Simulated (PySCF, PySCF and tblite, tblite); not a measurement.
# C₅H₉O₂S−: a path driven as rotation about a bond, and NMR exchange, part 2 of 2

PySCF and tblite. Atoms count from 0.

## 7. Shieldings, saddle of leg 1: PBE0/pcSseg-1 in dimethylsulfoxide

The job: settings as JSON, then the geometry in Å.

```
{"job": {"kind": "nmr", "xc": "PBE0", "basis": "pcSseg-1", "solvent": "dimethylsulfoxide", "pop": false}, "charge": -1, "multiplicity": 1}
C     -2.482730    -0.001004    -0.685093
C     -1.284869     0.296103    -0.196606
C     -1.020910     0.142148     1.285385
C     -0.209021     0.767827    -1.092655
S      1.147702    -0.281010    -1.080581
C      2.251204    -0.288494     0.474596
O      0.740499    -1.679914    -1.200585
O      2.106468     0.172314    -2.090349
H     -2.686563     0.079339    -1.738753
H     -3.296248    -0.350480    -0.061657
H     -0.448315     0.988584     1.666322
H     -1.946937     0.053972     1.857404
H     -0.433313    -0.762222     1.439294
H      0.191011     1.739015    -0.786478
H      1.816912    -0.937294     1.223459
H      3.209967    -0.666979     0.148054
H      2.345145     0.728094     0.838242
```

What it wrote:

```text
coarse grid: 14808 points
cycle   1  E = -743.6750548377  dE =  1.423e+00  |g| = 1.170e+00  |ddm| = 3.914e+00
cycle   2  E = -743.3406560592  dE =  3.344e-01  |g| = 1.805e+00  |ddm| = 2.654e+00
cycle   3  E = -743.9235776931  dE = -5.829e-01  |g| = 1.978e-01  |ddm| = 1.776e+00
cycle   4  E = -743.9327741778  dE = -9.196e-03  |g| = 4.670e-02  |ddm| = 2.511e-01
cycle   5  E = -743.9331760155  dE = -4.018e-04  |g| = 2.478e-02  |ddm| = 7.307e-02
cycle   6  E = -743.9333240112  dE = -1.480e-04  |g| = 4.092e-03  |ddm| = 2.581e-02
cycle   7  E = -743.9333277084  dE = -3.697e-06  |g| = 1.666e-03  |ddm| = 5.594e-03
final grid: 138552 points
cycle   8  E = -744.0049721983  dE = -3.149e-05  |g| = 1.312e-02  |ddm| = 3.749e-02
cycle   9  E = -744.0049389475  dE =  3.325e-05  |g| = 1.834e-02  |ddm| = 2.984e-02
cycle  10  E = -744.0050094700  dE = -7.052e-05  |g| = 2.162e-03  |ddm| = 1.763e-02
cycle  11  E = -744.0050103542  dE = -8.843e-07  |g| = 1.808e-04  |ddm| = 1.772e-03
cycle  12  E = -744.0050103590  dE = -4.754e-09  |g| = 1.330e-04  |ddm| = 2.896e-04
cycle  13  E = -744.0050103633  dE = -4.298e-09  |g| = 2.997e-05  |ddm| = 1.552e-04
cycle  14  E = -744.0050103635  dE = -2.140e-10  |g| = 1.116e-05  |ddm| = 3.840e-05
converged SCF energy = -744.0050103635

GIAO shielding tensors (ppm)
atom      isotropic    diamagn.    paramagn.     s11        s22        s33       span
  0 C       62.376     251.994    -189.618    -42.949     97.741    132.335    175.283
  1 C       27.954     260.407    -232.453    -98.111     22.603    159.370    257.481
  2 C      157.230     250.190     -92.960    135.121    153.608    182.960     47.839
  3 C      117.035     262.884    -145.848     75.324    118.425    157.356     82.032
  4 S      161.836    1050.386    -888.550     44.342    199.354    241.812    197.470
  5 C      125.264     255.893    -130.628     93.740     96.200    185.854     92.114
  6 O      134.720     405.938    -271.218     94.532    117.028    192.600     98.068
  7 O      120.611     401.282    -280.671     95.088    122.530    144.216     49.127
  8 H       26.600      31.807      -5.208     22.788     25.821     31.190      8.402
  9 H       26.391      31.405      -5.014     23.230     25.088     30.854      7.624
 10 H       30.066      31.632      -1.567     26.497     29.723     33.977      7.480
 11 H       29.457      31.078      -1.621     25.203     28.278     34.888      9.685
 12 H       29.274      32.565      -3.291     25.716     29.683     32.424      6.707
 13 H       29.142      34.707      -5.565     26.065     29.353     32.008      5.943
 14 H       28.997      32.541      -3.544     26.265     28.418     32.308      6.043
 15 H       28.729      29.647      -0.918     25.935     27.158     33.095      7.160
 16 H       29.108      31.916      -2.808     26.596     27.935     32.792      6.196
```

Wall time 26 s (1 thread of Arm Neoverse V1, shared host); peak memory 0.96 GiB.

This run: HOMO -5.08 eV, LUMO 0.71 eV.

## 8. Shieldings, end: PBE0/pcSseg-1 in dimethylsulfoxide

The job: settings as JSON, then the geometry in Å.

```
{"job": {"kind": "nmr", "xc": "PBE0", "basis": "pcSseg-1", "solvent": "dimethylsulfoxide", "pop": false}, "charge": -1, "multiplicity": 1}
C     -1.478095    -0.885100    -0.103548
C     -1.023901     0.327760     0.269655
C     -1.728559     1.069026     1.387319
C      0.048536     1.030317    -0.323331
S      1.209847     0.227041    -1.275585
C      2.015950    -1.135596    -0.281745
O      0.671015    -0.467100    -2.438927
O      2.305577     1.151426    -1.572116
H     -1.020325    -1.425649    -0.911421
H     -2.351438    -1.329506     0.351871
H     -2.032044     2.061017     1.052597
H     -2.613054     0.526266     1.719342
H     -1.060722     1.197335     2.241877
H      0.514490     1.842883     0.207254
H      1.219128    -1.719707     0.159583
H      2.613565    -1.735548    -0.954855
H      2.630628    -0.670647     0.478294
```

What it wrote:

```text
coarse grid: 14808 points
cycle   1  E = -743.6931447881  dE =  1.503e+00  |g| = 1.172e+00  |ddm| = 3.954e+00
cycle   2  E = -743.3515166892  dE =  3.416e-01  |g| = 1.815e+00  |ddm| = 2.710e+00
cycle   3  E = -743.9435874862  dE = -5.921e-01  |g| = 2.069e-01  |ddm| = 1.862e+00
cycle   4  E = -743.9537395292  dE = -1.015e-02  |g| = 4.367e-02  |ddm| = 2.515e-01
cycle   5  E = -743.9541152369  dE = -3.757e-04  |g| = 1.994e-02  |ddm| = 5.601e-02
cycle   6  E = -743.9542062154  dE = -9.098e-05  |g| = 3.671e-03  |ddm| = 2.214e-02
cycle   7  E = -743.9542088856  dE = -2.670e-06  |g| = 1.646e-03  |ddm| = 4.505e-03
final grid: 138552 points
cycle   8  E = -744.0259910265  dE = -2.793e-05  |g| = 1.272e-02  |ddm| = 3.334e-02
cycle   9  E = -744.0259585177  dE =  3.251e-05  |g| = 1.793e-02  |ddm| = 2.926e-02
cycle  10  E = -744.0260260511  dE = -6.753e-05  |g| = 2.113e-03  |ddm| = 1.775e-02
cycle  11  E = -744.0260268798  dE = -8.287e-07  |g| = 1.689e-04  |ddm| = 1.806e-03
cycle  12  E = -744.0260268847  dE = -4.894e-09  |g| = 1.179e-04  |ddm| = 3.139e-04
cycle  13  E = -744.0260268880  dE = -3.264e-09  |g| = 2.664e-05  |ddm| = 1.300e-04
cycle  14  E = -744.0260268881  dE = -1.512e-10  |g| = 1.146e-05  |ddm| = 3.708e-05
converged SCF energy = -744.0260268881

GIAO shielding tensors (ppm)
atom      isotropic    diamagn.    paramagn.     s11        s22        s33       span
  0 C      109.815     257.026    -147.210     36.441    135.043    157.962    121.521
  1 C       35.146     259.463    -224.317    -87.630     24.839    168.229    255.859
  2 C      159.774     246.645     -86.871    133.878    154.633    190.812     56.935
  3 C      118.618     263.454    -144.836     82.824    107.849    165.180     82.355
  4 S      181.198    1050.692    -869.494     61.226    229.531    252.836    191.609
  5 C      143.874     256.099    -112.224     94.982    143.195    193.446     98.463
  6 O      122.175     405.072    -282.897     91.762    107.096    167.668     75.907
  7 O      142.515     400.637    -258.122     94.859    119.787    212.899    118.040
  8 H       28.171      35.170      -7.000     23.714     28.477     32.320      8.606
  9 H       28.047      32.999      -4.953     25.840     26.405     31.894      6.054
 10 H       29.830      28.822       1.007     25.768     28.429     35.293      9.525
 11 H       30.192      29.871       0.320     26.117     29.087     35.370      9.253
 12 H       29.824      30.049      -0.225     26.061     28.513     34.899      8.837
 13 H       28.898      36.607      -7.709     24.419     29.935     32.339      7.920
 14 H       27.768      33.489      -5.721     23.347     29.219     30.738      7.390
 15 H       29.470      29.480      -0.009     26.086     28.066     34.259      8.173
 16 H       30.112      31.739      -1.627     27.117     27.932     35.287      8.170
```

Run time: 26 s. Hardware: 1 thread of Arm Neoverse V1, shared host; peak memory 0.96 GiB.

In short: HOMO -4.57 eV, LUMO 1.19 eV.

## 9. The path in numbers

The job: settings as JSON, then the geometry in Å.

```
{"job": {"smiles": "C=C(C)[CH-]S(C)(=O)=O", "charge": -1, "mult": 1, "motion": "rotation", "what": "allyl or dienyl ion", "atoms": [1, 3], "drives": [{"terms": [["t", [0, 1, 3, 4], 0.25], ["t", [0, 1, 3, 13], 0.25], ["t", [2, 1, 3, 4], 0.25], ["t", [2, 1, 3, 13], 0.25]], "by": 180, "n": 12}], "study": "path", "level": {"kind": "nmr", "xc": "PBE0", "basis": "pcSseg-1", "solvent": "dimethylsulfoxide"}, "fields": [60, 100, 600], "first": 4, "seed": 653, "kind": "path"}, "charge": -1, "multiplicity": 1}
C     -2.318801     0.980853    -0.304056
C     -1.249739     0.160185    -0.188421
C     -1.156397    -0.735272     1.023777
C     -0.236541     0.051075    -1.160480
S      1.299308    -0.610633    -0.854715
C      2.213615     0.375757     0.448396
O      1.286620    -1.963989    -0.299335
O      2.128138    -0.450982    -2.047292
H     -2.433742     1.648772    -1.142633
H     -3.118181     0.976518     0.420783
H     -0.766151    -0.175130     1.877743
H     -2.139807    -1.116422     1.301473
H     -0.490506    -1.567990     0.822939
H     -0.159834     0.788522    -1.940239
H      1.654098     0.319062     1.372435
H      3.195058    -0.065333     0.562765
H      2.285865     1.397037     0.096951
```

What it wrote:

```text
stationary points (kcal/mol above the start)
  n  kind          group   xTB      DFT    lowest mode
  0  minimum      C1       0.00     0.00      64.0
  1  saddle       C1      14.70    10.64    -112.1
  2  minimum      C1       1.85    -2.37      73.7

GFN2-xTB energies: T/K, barrier G, reaction G (kcal/mol), k forward, k back (1/s)
 150.00    14.19     1.64   6.55e-09   1.61e-06
 200.00    14.28     1.61    0.00104     0.0605
 250.00    14.38     1.59        1.4         34
 298.15    14.50     1.56        147   2.04e+03
 350.00    14.63     1.53    5.3e+03   4.79e+04
 400.00    14.78     1.51      7e+04   4.65e+05
 500.00    15.10     1.46   2.61e+06   1.13e+07

PBE0/pcSseg-1 + D3(BJ), IEF-PCM dimethylsulfoxide energies: T/K, barrier G, reaction G (kcal/mol), k forward, k back (1/s)
 150.00    10.14    -2.57    0.00534   9.53e-07
 200.00    10.22    -2.60       28.3     0.0408
 250.00    10.32    -2.63   4.92e+03       24.8
 298.15    10.44    -2.65   1.39e+05   1.57e+03
 350.00    10.58    -2.68   1.81e+06   3.83e+04
 400.00    10.72    -2.71   1.15e+07   3.82e+05
 500.00    11.04    -2.76   1.55e+08   9.67e+06
```

Barriers by level (kcal/mol; entropies in cal/(mol K)). Zero-point and thermal terms come from xTB in every row. ΔG‡ leaves symmetry out; the rate counts one path; effective ΔG‡, where given, is the barrier that would give that rate by Eyring's equation alone:

```
                                            level    ΔE‡  with zero-point    ΔH‡   ΔS‡  ΔG‡ (298 K)  ΔE of reaction  k at 298 K (1/s)  effective ΔG‡
                                         GFN2-xTB  14.70            14.07  13.62  -2.9        14.50            1.85           1.5e+02          14.50
PBE0/pcSseg-1 + D3(BJ), IEF-PCM dimethylsulfoxide  10.64            10.01   9.56  -2.9        10.44           -2.37           1.4e+05          10.44
```

Sites that the driver pairs across this motion, and where their lines would merge (no couplings; faster rotations or exchange between molecules can average them sooner):

```
nucleus                            sites: shielding (ppm)  proton frequency (MHz)  spread (Hz)  coalescence (K)  lines at 298 K
    ¹³C                        C5: 130.4; C5 (end): 143.9                     600         2027        not given               –
    ¹³C                        C2: 169.1; C2 (end): 159.8                     600         1410        not given               –
    ¹³C                        C3: 113.6; C3 (end): 118.6                     600          764        not given               –
    ¹⁷O                        O6: 113.8; O6 (end): 122.2                     600          684        not given               –
     ¹H                      H13: 28.16; H13 (end): 28.90                     600          442        not given               –
    ¹³C                        C0: 112.2; C0 (end): 109.8                     600          359        not given               –
     ¹H  H10, H11, H12: 29.53; H10, H11, H12 (end): 29.95                     600          254        not given               –
     ¹H                        H9: 28.46; H9 (end): 28.05                     600          246        not given               –
```

A dash: the driver gave no coalescence for this row (it judged the minor form too scarce).

Rows that set an atom against itself at the end compare its shielding in the two forms.

Lines of quadrupolar nuclei are broad, so their coalescence could hardly be seen.

## 10. Nudged elastic band

The job: settings as JSON, then the geometry in Å.

```
{"job": {"spring": 0.001, "climb": false, "steps": 60, "xc": "GFN2-xTB", "basis": "xTB", "kind": "neb"}, "charge": -1, "multiplicity": 1}
C     -2.318801     0.980853    -0.304056
C     -1.249739     0.160185    -0.188421
C     -1.156397    -0.735272     1.023777
C     -0.236541     0.051075    -1.160480
S      1.299308    -0.610633    -0.854715
C      2.213615     0.375757     0.448396
O      1.286620    -1.963989    -0.299335
O      2.128138    -0.450982    -2.047292
H     -2.433742     1.648772    -1.142633
H     -3.118181     0.976518     0.420783
H     -0.766151    -0.175130     1.877743
H     -2.139807    -1.116422     1.301473
H     -0.490506    -1.567990     0.822939
H     -0.159834     0.788522    -1.940239
H      1.654098     0.319062     1.372435
H      3.195058    -0.065333     0.562765
H      2.285865     1.397037     0.096951
```

What it wrote:

```text
image   E - E0 / eV
  0       0.0000
  1       0.1322
  2       0.5830
  3       0.5954
  4       0.3637
  5       0.1744
  6       0.0801
```

This input is unsound on purpose: springs far too weak.

The run did not converge, so its numbers are no properties of the molecule.

## 11. Results

What follows sums up all 2 parts.

| quantity | value |
| --- | --- |
| barrier (PBE0/pcSseg-1 + D3(BJ), IEF-PCM dimethylsulfoxide) | ΔE‡ 10.6, ΔG‡(298 K) 10.4 kcal/mol |
| barrier (GFN2-xTB) | ΔE‡ 14.7 kcal/mol |
| rate at 298 K | 1.4e+05 s⁻¹ |
| end of the path | -2.4 kcal/mol from the start |
| stages that failed or stayed incomplete | 1 |

In words: The barrier is 10.6 kcal/mol at the DFT level (xTB: 14.7); with thermal terms and the count of paths the DFT value gives a rate of 1.4e+05 s⁻¹ at 298 K. An error of 1.4 kcal/mol changes that rate tenfold.
